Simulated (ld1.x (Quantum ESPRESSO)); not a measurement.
# A TM potential for At, from input to tests

Aim: build the potential from the settings below, then test how well it stands in for the atom: other configurations, scattering, ghost states and the plane-wave cutoff that it needs.

Program: ld1.x (Quantum ESPRESSO) 7.5. Reference atom: PBE, scalar-relativistic, spherical and spin-unpolarised. All values are calculated.

## 1. The atom and the settings

Typed settings, in words:

```json
{
 "element": "astatine (At, Z = 85)",
 "type": "norm-conserving Troullier–Martins (Kleinman–Bylander form)",
 "frozen core": "[Xe] 4f14",
 "valence charge": "17",
 "reference configuration": "5d10 6s2 6p5",
 "partial waves": "6s (bound): rc 1.75 bohr; 6p (bound): rc 2.30 bohr; 5d (bound): rc 1.35 bohr",
 "local potential": "all-electron potential smoothed inside 1.95 bohr (lloc = -1)",
 "core correction": "a·sin(br)/r model core, default radius (core density twice the valence density)"
}
```

The outer shells as boxes (Hund's rule for the drawing; the calculation is spin-unpolarised):

```
[Xe] core
4f [↑↓][↑↓][↑↓][↑↓][↑↓][↑↓][↑↓]
5d [↑↓][↑↓][↑↓][↑↓][↑↓]
6s [↑↓]
6p [↑↓][↑↓][↑ ]
```

## 2. Generating the potential

The input, At.in:

```
 &input
   title='At', zed=85., rel=1, dft='PBE', iswitch=3,
   config='[Xe] 4f14 5d10 6s2 6p5',
   nld=3, rlderiv=2.50, eminld=-5.0, emaxld=5.0, deld=0.02
 /
 &inputp
   pseudotype=2, tm=.true., lloc=-1, rcloc=1.95,
   nlcc=.true.,
   file_pseudopw='At.UPF', file_wfcaegen='ae.wfc', file_wfcncgen='nc.wfc', file_beta='beta', file_chi='chi'
 /
3
6S  1  0   2.00   0.00  1.75  1.75  0.0
6P  2  1   5.00   0.00  2.30  2.30  0.0
5D  3  2  10.00   0.00  1.35  1.35  0.0
 &test
   configts(1)='5d10 6s2 6p5'
 /
```

On the command line:

```
ld1.x < At.in > At.out
```

What the program wrote to At.out (without the banner and most projector matrices):

```text
     Program LD1 v.7.5
     --------------------------- All-electron run ----------------------------

     At
     scalar relativistic calculation

     atomic number is 85.00
     dft =PBE   lsd =0 sic =0 latt =0  beta=0.20 tr2=1.0E-14
     Exchange-correlation= PBE
                           (   1   4   3   4   0   0   0)
     mesh =1285 r(mesh) = 100.21809 a.u. xmin = -7.00 dx = 0.01250
     1 Ry =  13.60569312 eV, c = 137.03599908

     n l     nl                  e(Ry)          e(Ha)          e(eV)
     1 0     1S 1( 2.00)     -7051.8143     -3525.9072    -95944.8215
     2 0     2S 1( 2.00)     -1278.3993      -639.1996    -17393.5081
     2 1     2P 1( 6.00)     -1086.8586      -543.4293    -14787.4641
     3 0     3S 1( 2.00)      -311.9139      -155.9569     -4243.8047
     3 1     3P 1( 6.00)      -257.5942      -128.7971     -3504.7476
     4 0     4S 1( 2.00)       -73.4660       -36.7330      -999.5559
     4 1     4P 1( 6.00)       -55.6838       -27.8419      -757.6169
     3 2     3D 1(10.00)      -204.8386      -102.4193     -2786.9709
     5 0     5S 1( 2.00)       -13.7093        -6.8546      -186.5245
     5 1     5P 1( 6.00)        -8.5867        -4.2934      -116.8281
     4 2     4D 1(10.00)       -35.9179       -17.9590      -488.6882
     4 3     4F 1(14.00)       -14.2949        -7.1475      -194.4923
     5 2     5D 1(10.00)        -2.9123        -1.4561       -39.6237
     6 0     6S 1( 2.00)        -1.4240        -0.7120       -19.3740
     6 1     6P 1( 5.00)        -0.4900        -0.2450        -6.6669

     final scf error:  7.9E-16 reached in  26 iterations

     Etot =  -45735.860677 Ry,  -22867.930338 Ha, -622268.085087 eV

     Ekin =   52288.473810 Ry,   26144.236905 Ha,  711420.928535 eV
     Encl = -114639.010834 Ry,  -57319.505417 Ha,-1559743.201325 eV
     Eh   =   17436.947746 Ry,    8718.473873 Ha,  237241.760040 eV
     Exc  =    -822.271400 Ry,    -411.135700 Ha,  -11187.572337 eV

     normalization and overlap integrals

     s(1S/1S) =  1.000000  <r> =   0.0153  <r2> =    0.0003  r(max) =   0.0093
     s(2S/2S) =  1.000000  <r> =   0.0643  <r2> =    0.0049  r(max) =   0.0541
     s(2P/2P) =  1.000000  <r> =   0.0588  <r2> =    0.0042  r(max) =   0.0454
     s(3S/3S) =  1.000000  <r> =   0.1659  <r2> =    0.0315  r(max) =   0.1526
     s(3P/3P) =  1.000000  <r> =   0.1685  <r2> =    0.0329  r(max) =   0.1545
     s(4S/4S) =  1.000000  <r> =   0.3632  <r2> =    0.1488  r(max) =   0.3438
     s(4P/4P) =  1.000000  <r> =   0.3884  <r2> =    0.1713  r(max) =   0.3614
     s(3D/3D) =  1.000000  <r> =   0.1528  <r2> =    0.0273  r(max) =   0.1265
     s(5S/5S) =  1.000000  <r> =   0.7885  <r2> =    0.6956  r(max) =   0.7370
     s(5P/5P) =  1.000000  <r> =   0.8950  <r2> =    0.9011  r(max) =   0.8248
     s(4D/4D) =  1.000000  <r> =   0.4064  <r2> =    0.1903  r(max) =   0.3706
     s(4F/4F) =  1.000000  <r> =   0.4177  <r2> =    0.2071  r(max) =   0.3270
     s(5D/5D) =  1.000000  <r> =   1.1226  <r2> =    1.4476  r(max) =   0.9703
     s(6S/6S) =  1.000000  <r> =   1.9533  <r2> =    4.3023  r(max) =   1.7029
     s(6P/6P) =  1.000000  <r> =   2.6349  <r2> =    7.9908  r(max) =   2.1866

     ------------------------ End of All-electron run ------------------------

     --------------------- Generating NC pseudopotential ---------------------

      Generating local potential from pseudized AE potential:
      Matching radius rcloc =   1.9500

      Local pseudo, rcloc= 1.930 Estimated cut-off energy=     6.76 Ry

      Computing core charge for nlcc:

       r > 0.78 : true rho core
       r < 0.78 : rho core = a sin(br)/r    a=  38.78  b=   3.12

      Integrated core pseudo-charge :  15.74

      Wfc   6S  rcut= 1.746  Using Troullier-Martins method

      Wfc   6P  rcut= 2.299  Using Troullier-Martins method

      Wfc   5D  rcut= 1.360  Using Troullier-Martins method

     ------------------- End of pseudopotential generation -------------------

     [... the all-electron block is printed once more ...]


     Computing logarithmic derivative in   2.49333
     Computing logarithmic derivative in   2.49333
     Computing the partial wave expansion
     R is outside the sphere for l=    0 j= 0.00
     R is outside the sphere for l=    1 j= 0.00
     R is outside the sphere for l=    2 j= 0.00

     ---------------------- Testing the pseudopotential ----------------------

     At
     scalar relativistic calculation

     atomic number is 85.00   valence charge is 17.00
     dft =PBE   lsd =0 sic =0 latt =0  beta=0.20 tr2=1.0E-14
     mesh =1285 r(mesh) = 100.21809 xmin = -7.00 dx = 0.01250

     n l     nl             e AE (Ry)        e PS (Ry)    De AE-PS (Ry)
     3 2     5D   1(10.00)       -2.91229       -2.91232        0.00003
     1 0     6S   1( 2.00)       -1.42396       -1.42397        0.00001
     2 1     6P   1( 5.00)       -0.49001       -0.49001        0.00000

     eps = 1.7E-15  iter =  7

     Etot =  -45735.860677 Ry,  -22867.930338 Ha, -622268.085087 eV
     Etotps =  -229.664825 Ry,    -114.832412 Ha,   -3124.749127 eV

     Ekin =      96.619528 Ry,      48.309764 Ha,    1314.575652 eV
     Encl =    -389.088989 Ry,    -194.544495 Ha,   -5293.825387 eV
     Ehrt =     161.684872 Ry,      80.842436 Ha,    2199.834746 eV
     Ecxc =     -63.839962 Ry,     -31.919981 Ha,    -868.586929 eV
     (Ecc =     -37.253312 Ry,     -18.626656 Ha,    -506.857131 eV)
     Epseu=     -35.040274 Ry,     -17.520137 Ha,    -476.747210 eV

     ---------------------- End of pseudopotential test ----------------------
```

Run time: 2.1 s. Hardware: 1 thread of Neoverse-V1, shared host. This counts the later configuration tests of the new file too.

Partial waves on a coarse radial grid (AE all-electron, PS pseudo):

| r (bohr) | 6s AE | 6s PS |
| --- | --- | --- |
| 0.115 | -0.2046 | 0.0181 |
| 0.230 | 0.2029 | 0.0382 |
| 0.345 | 0.2069 | 0.0623 |
| 0.460 | -0.1644 | 0.0929 |
| 0.575 | -0.4111 | 0.1330 |
| 0.690 | -0.4193 | 0.1854 |
| 0.805 | -0.2579 | 0.2528 |
| 0.920 | -0.0210 | 0.3362 |
| 1.035 | 0.2228 | 0.4337 |
| 1.150 | 0.4357 | 0.5393 |
| 1.265 | 0.6025 | 0.6428 |
| 1.380 | 0.7210 | 0.7322 |
| 1.495 | 0.7958 | 0.7976 |
| 1.610 | 0.8342 | 0.8343 |
| 1.725 | 0.8440 | 0.8440 |
| 1.840 | 0.8318 | 0.8318 |
| 1.955 | 0.8040 | 0.8040 |
| 2.070 | 0.7652 | 0.7652 |
| 2.185 | 0.7196 | 0.7196 |
| 2.300 | 0.6700 | 0.6700 |
| 2.415 | 0.6188 | 0.6188 |
| 2.530 | 0.5676 | 0.5676 |
| 2.645 | 0.5177 | 0.5177 |
| 2.760 | 0.4699 | 0.4699 |
| 2.875 | 0.4248 | 0.4248 |
| 2.990 | 0.3826 | 0.3826 |

(Part 1 of 2 ends here.)
